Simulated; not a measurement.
# CaTa2: a trial structure relaxed, part 2 of 2

The task: take a trial cell of CaTa2 to zero force and stress.

DFT PBE, scalar-relativistic, plane waves, PAW.

## Step 4: Another rough relaxation

The end of the coarse run is made exact in the group found at a tolerance of 0.06 Å and reduced to its primitive cell.

input.yaml reads:

```yaml
crystal:
  lattice:
    - [3.709173782, 0.0, 0.0]
    - [0.0, 3.709173782, 0.0]
    - [0.0, 0.0, 5.9624550791]
  atoms:
    - { symbol: Ca, position: [0.5, 0.5, 0.5] }
    - { symbol: Ta, position: [0.0, 0.5, 0.0] }
    - { symbol: Ta, position: [0.5, 0.0, 0.0] }
basis:
  ecutwfc: 420
kpoints:
  mp_grid: { grid: [6, 6, 4] }
hamiltonian:
  xc: pbe
scf:
  occupations: { method: gaussian, width: 0.1 }
  lower_state_search: "off"
output:
  forces: true
  stress: true
  eigenvalues: true
relax:
  adjacent_minimum: "off"
  f_tol: 0.04
  max_steps: 70
  cell: { stress_tol: 0.4 }
```

Launch:

```console
$ dft run input.yaml --threads 1 --pin off --max-ram 2560MiB --backend cpu --events-out ev --progress --plain --runs-dir out
```

Output (excerpt; [...] marks lines left out):

```text
[...]
relax step   4: F+E_penalty+E_count = -21678.43577608 eV  Δ(F+E_penalty+E_count) = -9.723e-5 eV  max|allowed force component| = 5.049e-29 eV/Å  Δτ_max = 0.0000 Å  P = -0.010 GPa  Ω = 82.453 Å³  stress off target by 1.71e-2 GPa  SCF on the basis re-selected at this cell (its energy is not [...]
SCF converged after 5 iterations
Free energy (F): -21678.435776 eV
[...]
E sigma→0 (E₀):  -21678.425030 eV
Entropy (-TS):   -0.021492 eV (-7.164 meV/atom)
Fermi energy:    10.336468 eV
[...]
--- Forces (eV/Å), atoms counted from 1 ---
  atom   1  Ca    -0.00000000    -0.00000000     0.00000000
  atom   2  Ta    -0.00000000    -0.00000000     0.00000000
  atom   3  Ta     0.00000000    -0.00000000     0.00000000
[...]
--- Stress (GPa, compression-positive) ---
       -0.017067       0.000000       0.000000
        0.000000      -0.017067       0.000000
        0.000000       0.000000       0.005562
  P = ⅓ Tr σ = -0.0095 GPa (-0.095 kbar)
--- Band table (eV; the first three rows and the last of 30) ---
  k-point 0: bands = ["-57.1684", "-56.8974", "-30.9196", "-24.2997", "-24.2997", "-23.7819", "-23.3977", "-22.8935", "-22.8935", "-11.9296", "-11.9296", "-11.8042", "4.0357", "6.2781", "7.6336", "7.6538", "9.7116", "9.7116", "10.1984", "11.1817", "12.0099", "14.4876"]
[...]
--- Relaxed structure (3 steps of the walk, 3 accepted, 1 SCFs on fresh bases) ---
  F+E_penalty+E_count = -21678.43577608 eV   max|allowed force component| = 5.049e-29 eV/Å   (the final SCF, on the basis selected at the relaxed cell)
  cell:  # Å, volume = 82.4528 Å³
    - [3.7228166979524446, 3.2881718097386875e-34, 0.0]
    - [3.2881718097386875e-34, 3.7228166979524446, 0.0]
    - [0.0, 0.0, 5.949247992700215]
  atoms:
    - { symbol: Ca, position: [0.5000000000000001, 0.5000000000000001, 0.5000000000000001] }
    - { symbol: Ta, position: [4.377658274777094e-36, 0.5000000000000001, 0.0] }
    - { symbol: Ta, position: [0.5000000000000001, 0.0, 0.0] }
```

Run time: 6.2 s. Hardware: 1 thread of Intel Xeon 6985P-C at 2.30GHz (Granite Rapids), shared host; peak memory 0.42 GiB.

## Step 5: Final relaxation

The end of the coarse run is made exact in the group found at a tolerance of 0.06 Å and reduced to its primitive cell.

input.yaml reads:

```yaml
crystal:
  lattice:
    - [3.722816698, 0.0, 0.0]
    - [0.0, 3.722816698, 0.0]
    - [0.0, 0.0, 5.9492479927]
  atoms:
    - { symbol: Ca, position: [0.5, 0.5, 0.5] }
    - { symbol: Ta, position: [0.0, 0.5, 0.0] }
    - { symbol: Ta, position: [0.5, 0.0, 0.0] }
basis:
  ecutwfc: 420
kpoints:
  mp_grid: { grid: [12, 12, 8] }
hamiltonian:
  xc: pbe
scf:
  occupations: { method: gaussian, width: 0.1 }
output:
  forces: true
  stress: true
  eigenvalues: true
  write_density: true
  write_potential: true
  elf: true
  volumetric_format: npy
relax:
  adjacent_minimum: "off"
  f_tol: 0.01
  max_steps: 80
  cell: { stress_tol: 0.05 }
```

Launch:

```console
$ dft run input.yaml --threads 1 --pin off --max-ram 2560MiB --backend cpu --events-out ev --progress --plain --runs-dir out
```

Output:

```text
Warning: RAYON_NUM_THREADS=1 ignored (pool sized by the plan → 1); use --threads N
[... 9 set-up lines as earlier in the session ...]
Crystal: 3 atoms, lattice volume = 82.453 Å³
Basis set: ecut = 420 eV, 1595 PW (Γ), exchange–correlation on 50×50×80 points (8 copies of the dense FFT grid, shifted against one another)
Bands: 22, of which v1, the nominal top of the filled ones, is band 18 counted from 1 (17 counted from 0)
[... 1 set-up line as earlier in the session ...]
Space group: P4/mmm (ITA 123), of the structure as read, at distance tolerance 4.4e-5 Å
k-points: 140 of 1152
[... 8 set-up lines as earlier in the session ...]
SCF iter   1: F=—  HF=-21678.452217 eV  |F-HF|=—  |Δ(HF+E_count)|=         —  Δρ=7.61e-3  dr2=1.74e-1  ethr=1.77e-3  ⟨swp⟩=5.8  Hψ=15565  notcnv=0
preconditioner: auto → Kerker (q_TF=auto, 2.376 Å⁻¹)  [metal: Δε(μ)=0.008 eV  Ē_g=3.210 eV  σ=0.100 eV  W_gap=0.04  n_scr=16 (ndim 8)  ℏωp=14.2 eV  f_vac=0.000  D(μ)=3.62/eV (n_scr^D=36)]
SCF iter   2: F=—  HF=-21678.431454 eV  |F-HF|=—  |Δ(HF+E_count)|=   2.08e-2  Δρ=3.78e-3  dr2=3.59e-2  ethr=4.84e-4  ⟨swp⟩=1.6  Hψ=4295  notcnv=0
SCF iter   3: F=—  HF=-21678.426735 eV  |F-HF|=—  |Δ(HF+E_count)|=   4.72e-3  Δρ=1.09e-3  dr2=1.99e-3  ethr=9.97e-5  ⟨swp⟩=2.0  Hψ=3568  notcnv=0
SCF iter   4: F=—  HF=-21678.426570 eV  |F-HF|=—  |Δ(HF+E_count)|=   1.64e-4  Δρ=3.03e-4  dr2=1.22e-4  ethr=5.53e-6  ⟨swp⟩=2.0  Hψ=3578  notcnv=0
SCF iter   5: F=—  HF=-21678.426571 eV  |F-HF|=—  |Δ(HF+E_count)|=   8.13e-7  Δρ=8.20e-5  dr2=1.51e-5  ethr=3.40e-7  ⟨swp⟩=2.0  Hψ=3814  notcnv=0
SCF iter   6: F=—  HF=-21678.426597 eV  |F-HF|=—  |Δ(HF+E_count)|=   2.56e-5  Δρ=1.77e-5  dr2=4.52e-7  ethr=4.19e-8  ⟨swp⟩=2.0  Hψ=3783  notcnv=0  defer=1
SCF iter   7: F=-21678.426597 eV  HF=-21678.426597 eV  |F-HF|=8.25e-9  |Δ(HF+E_count)|=   3.55e-8  Δρ=5.33e-6  dr2=4.55e-8  ethr=2.78e-10  ⟨swp⟩=10.2  Hψ=21874  notcnv=0
SCF 1 converged in 7 iterations: F = -21678.426597 eV  dr2 = 4.55e-8
relax step   1: F+E_penalty+E_count = -21678.42659667 eV  Δ(F+E_penalty+E_count) = +0.000e0 eV  max|allowed force component| = 1.170e-29 eV/Å  Δτ_max = 0.0000 Å  P = +0.050 GPa  Ω = 82.453 Å³  (7 SCF iters, dr2 threshold 1.00e-7 eV, accepted)
Crystal: 3 atoms, lattice volume = 82.476 Å³
[... 2 set-up lines as earlier in the session ...]
iter 1 solved again at ethr=1.20e-6 eV; its pass at ethr=3.10e-3 eV (dr2=4.34e-4 eV) is discarded
SCF iter   1: F=—  HF=-21678.426922 eV  |F-HF|=—  |Δ(HF+E_count)|=         —  Δρ=4.67e-4  dr2=5.94e-4  ethr=1.20e-6  ⟨swp⟩=2.2  Hψ=17849  notcnv=0
preconditioner: auto → Kerker (q_TF=auto, 2.376 Å⁻¹)  [metal: Δε(μ)=0.014 eV  Ē_g=3.142 eV  σ=0.100 eV  W_gap=0.08  n_scr=16 (ndim 8)  ℏωp=14.2 eV  f_vac=0.000  D(μ)=3.97/eV (n_scr^D=36)]
SCF iter   2: F=—  HF=-21678.426844 eV  |F-HF|=—  |Δ(HF+E_count)|=   7.80e-5  Δρ=2.10e-4  dr2=1.10e-4  ethr=1.20e-6  ⟨swp⟩=1.7  Hψ=3258  notcnv=0
SCF iter   3: F=—  HF=-21678.426849 eV  |F-HF|=—  |Δ(HF+E_count)|=   4.97e-6  Δρ=5.85e-5  dr2=6.26e-6  ethr=3.05e-7  ⟨swp⟩=1.7  Hψ=3256  notcnv=0
SCF iter   4: F=—  HF=-21678.426848 eV  |F-HF|=—  |Δ(HF+E_count)|=   9.56e-7  Δρ=1.85e-5  dr2=3.15e-7  ethr=1.74e-8  ⟨swp⟩=2.0  Hψ=3560  notcnv=0
SCF iter   5: F=-21678.426848 eV  HF=-21678.426848 eV  |F-HF|=2.66e-10  |Δ(HF+E_count)|=   2.78e-8  Δρ=4.06e-6  dr2=2.07e-8  ethr=8.33e-10  ⟨swp⟩=9.3  Hψ=20135  notcnv=0
SCF 2 converged in 5 iterations: F = -21678.426848 eV  dr2 = 2.07e-8
relax step   2: F+E_penalty+E_count = -21678.42684755 eV  Δ(F+E_penalty+E_count) = -2.509e-4 eV  max|allowed force component| = 1.183e-29 eV/Å  Δτ_max = 0.0000 Å  P = -0.169 GPa  Ω = 82.476 Å³  energy of the carried Pulay correction = -7.329e-6 eV  (5 SCF iters, dr2 threshold 3.00e-7 eV, accepted)
Crystal: 3 atoms, lattice volume = 82.382 Å³
iter 1 solved again at ethr=2.31e-7 eV; its pass at ethr=3.10e-3 eV (dr2=8.31e-5 eV) is discarded
SCF iter   1: F=—  HF=-21678.427078 eV  |F-HF|=—  |Δ(HF+E_count)|=         —  Δρ=1.88e-4  dr2=1.10e-4  ethr=2.31e-7  ⟨swp⟩=2.1  Hψ=17601  notcnv=0
preconditioner: auto → Kerker (q_TF=auto, 2.377 Å⁻¹)  [metal: Δε(μ)=0.017 eV  Ē_g=3.152 eV  σ=0.100 eV  W_gap=0.10  n_scr=16 (ndim 8)  ℏωp=14.2 eV  f_vac=0.000  D(μ)=3.89/eV (n_scr^D=36)]
SCF iter   2: F=—  HF=-21678.427090 eV  |F-HF|=—  |Δ(HF+E_count)|=   1.17e-5  Δρ=8.52e-5  dr2=2.20e-5  ethr=2.31e-7  ⟨swp⟩=1.6  Hψ=3215  notcnv=0
SCF iter   3: F=—  HF=-21678.427086 eV  |F-HF|=—  |Δ(HF+E_count)|=   3.92e-6  Δρ=2.36e-5  dr2=1.29e-6  ethr=6.11e-8  ⟨swp⟩=1.6  Hψ=3215  notcnv=0
SCF iter   4: F=-21678.427085 eV  HF=-21678.427086 eV  |F-HF|=1.28e-8  |Δ(HF+E_count)|=   1.99e-7  Δρ=7.75e-6  dr2=7.45e-8  ethr=6.73e-10  ⟨swp⟩=9.7  Hψ=20240  notcnv=0
SCF 3 converged in 4 iterations: F = -21678.427085 eV  dr2 = 7.45e-8
relax step   3: F+E_penalty+E_count = -21678.42708549 eV  Δ(F+E_penalty+E_count) = -2.379e-4 eV  max|allowed force component| = 9.834e-29 eV/Å  Δτ_max = 0.0000 Å  P = -0.015 GPa  Ω = 82.382 Å³  energy of the carried Pulay correction = +9.317e-6 eV  (4 SCF iters, dr2 threshold 2.42e-7 eV, accepted)
Initial wavefunctions: pseudopotential atomic-orbital guess (no wavefunctions were taken with the density)
iter 1 solved again at ethr=9.39e-7 eV; its pass at ethr=3.10e-3 eV (dr2=3.38e-4 eV) is discarded
SCF iter   1: F=—  HF=-21678.427051 eV  |F-HF|=—  |Δ(HF+E_count)|=         —  Δρ=9.20e-6  dr2=8.56e-8  ethr=9.39e-7  ⟨swp⟩=2.8  Hψ=23195  notcnv=0
eigensolver tolerance schedule: the retry pair's looser diagonalisation over-reported the residual by 3944.83 of it (diagonalisation noise at an unbounded share of the residual, at the tolerance the schedule requests for it); recorded, not acted on — ethr = c·dr2/N_el stays at c = 1.0e-1
preconditioner: auto → Kerker (q_TF=auto, 2.377 Å⁻¹)  [metal: Δε(μ)=0.016 eV  Ē_g=3.151 eV  σ=0.100 eV  W_gap=0.09  n_scr=16 (ndim 8)  ℏωp=14.2 eV  f_vac=0.000  D(μ)=3.90/eV (n_scr^D=36)]
SCF iter   2: F=—  HF=-21678.427075 eV  |F-HF|=—  |Δ(HF+E_count)|=   2.37e-5  Δρ=5.52e-6  dr2=4.28e-8  ethr=2.38e-10  ⟨swp⟩=2.9  Hψ=6035  notcnv=0
SCF iter   3: F=—  HF=-21678.427075 eV  |F-HF|=—  |Δ(HF+E_count)|=  6.73e-10  Δρ=2.06e-6  dr2=1.10e-8  ethr=1.19e-10  ⟨swp⟩=1.1  Hψ=3099  notcnv=0
SCF iter   4: F=—  HF=-21678.427075 eV  |F-HF|=—  |Δ(HF+E_count)|=  5.28e-10  Δρ=7.02e-7  dr2=7.01e-10  ethr=3.06e-11  ⟨swp⟩=2.0  Hψ=3386  notcnv=0
SCF iter   5: F=—  HF=-21678.427075 eV  |F-HF|=—  |Δ(HF+E_count)|=  2.91e-11  Δρ=2.73e-7  dr2=1.05e-10  ethr=1.95e-12  ⟨swp⟩=2.3  Hψ=3785  notcnv=0
SCF iter   6: F=-21678.427075 eV  HF=-21678.427075 eV  |F-HF|=7.28e-12  |Δ(HF+E_count)|=  1.82e-11  Δρ=5.73e-8  dr2=6.80e-12  ethr=1.00e-12  ⟨swp⟩=6.3  Hψ=13714  notcnv=0
SCF 4 converged in 6 iterations: F = -21678.427075 eV  dr2 = 6.80e-12
relax step   4: F+E_penalty+E_count = -21678.42707451 eV  Δ(F+E_penalty+E_count) = +1.098e-5 eV  max|allowed force component| = 8.257e-29 eV/Å  Δτ_max = 0.0000 Å  P = -0.015 GPa  Ω = 82.382 Å³  stress off target by 1.49e-2 GPa  SCF on the basis re-selected at this cell (its energy is not comparable with the rows above)  (6 SCF iters)
basis re-selected at this cell: Δ(F+E_penalty+E_count) = +1.098e-5 eV, ΔP = -0.000 GPa vs the last step (what re-selecting the basis moved, of the pressure what is left beyond the Pulay correction that the steps carried, after the strain that the cell walked since its last selection, with what the two solves' SCF thresholds leave and, on support functions, any second-order correction that the steps lacked; it is no measure of the basis error at this ecutwfc). This SCF's stress stands 1.49e-2 GPa from its target on what of the cell is left free (relax.cell.stress_tol is 5.00e-2 GPa) and its largest allowed force component is 8.26e-29 eV/Å (relax.f_tol is 1.00e-2 eV/Å): within both
SCF converged after 6 iterations
Free energy (F): -21678.427075 eV
Harris-Foulkes:  -21678.427075 eV  (|F-HF|=7.28e-12)
Internal energy: -21678.407587 eV  (E = F + TS)
E sigma→0 (E₀):  -21678.417331 eV
Entropy (-TS):   -0.019487 eV (-6.496 meV/atom)
Fermi energy:    10.319297 eV
--- Per-component energies (eV) ---
  E_band       = -543.538380
  E_kinetic    = 1006.614323
  E_local      = -2938.969165  (includes V_loc(G=0)·N_el)
  E_nonlocal   = 96.055191
  E_hartree    = 1078.978861
  E_xc         = -570.760459
  E_vxc        = -574.804593  (∫ρ·V_xc dr)
  E_paw        = -17651.819571  (= ΣΔE_a)
  E_vpaw       = -290.392171  (= ΣTr[D̂ρ^β])
  E_aug_tail   = 0.000288  (compensation charges beyond the density's cutoff)
  E_ewald      = -2698.507055
  E_smearing   = -0.019487  (= −TS)
  E_closure    = -0.000000  (closes the sum)
  Σ components = -21678.427075   (vs F -21678.427075, Δ=0.00e0)
--- Forces (eV/Å), atoms counted from 1 ---
  atom   1  Ca    -0.00000000    -0.00000000    -0.00000000
  atom   2  Ta    -0.00000000     0.00000000     0.00000000
  atom   3  Ta     0.00000000    -0.00000000    -0.00000000
  max |Σ_I F_I| component: 2.10e-28 eV/Å
--- Stress (GPa, compression-positive) ---
       -0.014903       0.000000      -0.000000
        0.000000      -0.014903      -0.000000
       -0.000000      -0.000000      -0.014834
  P = ⅓ Tr σ = -0.0149 GPa (-0.149 kbar)
--- Band table (eV; the first three rows and the last of 140) ---
  k-point 0: bands = ["-57.1811", "-56.9139", "-30.8993", "-24.2983", "-24.2983", "-23.8014", "-23.4219", "-22.9060", "-22.9060", "-11.9113", "-11.9113", "-11.7834", "4.0488", "6.3057", "7.6492", "7.6673", "9.7100", "9.7100", "10.2318", "11.1711", "12.0513", "14.4780"]
  k-point 1: bands = ["-57.1811", "-56.9139", "-30.8993", "-24.2983", "-24.2983", "-23.8012", "-23.4219", "-22.9060", "-22.9060", "-11.9113", "-11.9113", "-11.7845", "4.0907", "6.3125", "7.6496", "7.6648", "9.7342", "9.7342", "10.0020", "11.2489", "12.1516", "14.3344"]
  k-point 2: bands = ["-57.1811", "-56.9139", "-30.8994", "-24.2983", "-24.2983", "-23.8008", "-23.4219", "-22.9060", "-22.9060", "-11.9115", "-11.9115", "-11.7871", "4.1975", "6.3289", "7.6505", "7.6551", "9.5494", "9.7949", "9.7949", "11.4754", "12.2751", "13.8179"]
  k-point 139: bands = ["-57.0458", "-57.0458", "-30.8820", "-24.5353", "-24.5228", "-23.6035", "-23.6035", "-22.7601", "-22.7527", "-12.0171", "-12.0171", "-11.7585", "7.5834", "7.7077", "7.7077", "7.9230", "10.2372", "10.2372", "11.8679", "12.1669", "12.2812", "12.9472"]
--- Relaxed structure (3 steps of the walk, 3 accepted, 1 SCFs on fresh bases) ---
  F+E_penalty+E_count = -21678.42707451 eV   max|allowed force component| = 8.257e-29 eV/Å   (the final SCF, on the basis selected at the relaxed cell)
  cell:  # Å, volume = 82.3816 Å³
    - [3.727048123540436, 0.0, 0.0]
    - [0.0, 3.727048123540436, 0.0]
    - [0.0, 0.0, 5.9306206902827565]
  atoms:
    - { symbol: Ca, position: [0.49999999999999994, 0.49999999999999994, 0.5] }
    - { symbol: Ta, position: [-3.9237699976111724e-36, 0.49999999999999994, 0.0] }
    - { symbol: Ta, position: [0.49999999999999994, 5.725672957887547e-37, 0.0] }
```

Wall time 27 s (1 thread of Intel Xeon 6985P-C at 2.30GHz (Granite Rapids), shared host); peak memory 0.55 GiB.

Relaxation path:

| step | energy from step 1 (eV/cell) | largest force component (eV/Å) | pressure (GPa) | volume (Å³) |
| --- | --- | --- | --- | --- |
| 1 | 0.0000 | 0.0000 | 0.05 | 82.45 |
| 2 | -0.0003 | 0.0000 | -0.17 | 82.48 |
| 3 | -0.0005 | 0.0000 | -0.01 | 82.38 |
| 4 | -0.0005 | 0.0000 | -0.01 | 82.38 |

Step 1 is the start. Step 4 repeats the geometry before it on a plane-wave basis chosen anew for that cell, so its energy need not be comparable with the rows above.

|  | before | after | change |
| --- | --- | --- | --- |
| a (Å) | 3.723 | 3.727 | +0.1 % |
| b (Å) | 3.723 | 3.727 | +0.1 % |
| c (Å) | 5.949 | 5.931 | -0.3 % |
| volume (Å³/atom) | 27.48 | 27.46 | -0.1 % |
| shortest distance (Å) | 2.632 | 2.635 | +0.1 % |
| space group (0.01 Å) | P4/mmm | P4/mmm | same |

The run keeps the 16 symmetry operations of the start, so it could not have lowered the symmetry.

Density in a lattice plane of the grid's cell (edges 3.73 and 5.93 Å, at 0.500 of the third edge), which holds Ca and Ta.

Values in e/Å³, 12 rows by 8 columns:
```
3.99 2.60 0.52 0.22 0.20 0.22 0.52 2.60
0.58 0.37 0.21 0.16 0.15 0.16 0.21 0.37
0.13 0.13 0.12 0.12 0.12 0.12 0.12 0.13
0.07 0.08 0.10 0.22 0.36 0.22 0.10 0.08
0.05 0.06 0.28 1.94 3.69 1.94 0.28 0.06
0.04 0.06 0.54 4.08 6.73 4.08 0.54 0.06
0.05 0.06 0.28 1.94 3.69 1.94 0.28 0.06
0.07 0.08 0.10 0.22 0.36 0.22 0.10 0.08
0.13 0.13 0.12 0.12 0.12 0.12 0.12 0.13
0.58 0.37 0.21 0.16 0.15 0.16 0.21 0.37
3.99 2.60 0.52 0.22 0.20 0.22 0.52 2.60
3.33 4.06 0.91 0.25 0.22 0.25 0.91 4.06
```
Columns run along the first of these edges and rows up along the second, over one cell in 8 and 12 even steps from the bottom left corner. Atoms in the plane (fractional): Ca at (0.50, 0.50), Ta at (1.00, 0.00).

ELF in the same plane.

Ten even steps from ' ' (0.02) to '@' (0.86):
```
==**##**--::--++++++--::--**##**
%%%%##==::::==++**++==::::==##%%
++==--::::--++******++--::::--==
......::--++++++++++++++--::....
::------==----::::::----==------
======--..              ..--====
====::..  ..--++++++--..  ..::==
--::    ::**@@@@@@@@@@**::    ::
..    ..++@@@@@@@@@@@@@@++..    
      ..**@@@@@@%%@@@@@@**..    
..    ..++@@@@@@@@@@@@@@++..    
--::    ::**@@@@@@@@@@**::    ::
====::..  ..--++++++--..  ..::==
======--..              ..--====
::------==----::::::----==------
......::--++++++++++++++--::....
++==--::::--++******++--::::--==
%%%%##==::::==++**++==::::==##%%
==**##**--::--++++++--::--**##**
  ::**##--..--++++++--..--##**::
```
Columns run along the first of these edges and rows up along the second, over one cell in 16 and 20 even steps from the bottom left corner. Atoms in the plane (fractional): Ca at (0.50, 0.50), Ta at (1.00, 0.00).

Both are smooth fields of the valence electrons: close to the nuclei they are not physical.

Maxima of ELF outside the ion cores: 0.57 between the atoms, 1.9 Å from Ta.

## Step 6: What came out

The summary covers parts 1 to 2. Changes of volume or cell count from the first structure of part 1.

```
                              quantity                                                                      value
symmetry at the end (tolerance 0.05 Å)                                               space group P4/mmm (No. 123)
                     conventional cell  a = 3.727 Å, b = 3.727 Å, c = 5.931 Å, α = 90.00°, β = 90.00°, γ = 90.00°
                                volume                                                              27.46 Å³/atom
              energy over the elements                                                              +0.98 eV/atom
                       gap on the mesh                                                               none (metal)
```

**Reading.** The space group P4/mmm (No. 123) is kept, and the volume per atom grows by 18.9 % from the first guess. The formation energy is positive, so the separate elements lie lower. No finished test with a distortion of lower symmetry is shown, so the end may be a saddle point. The runs treat Ta without spin-orbit coupling.
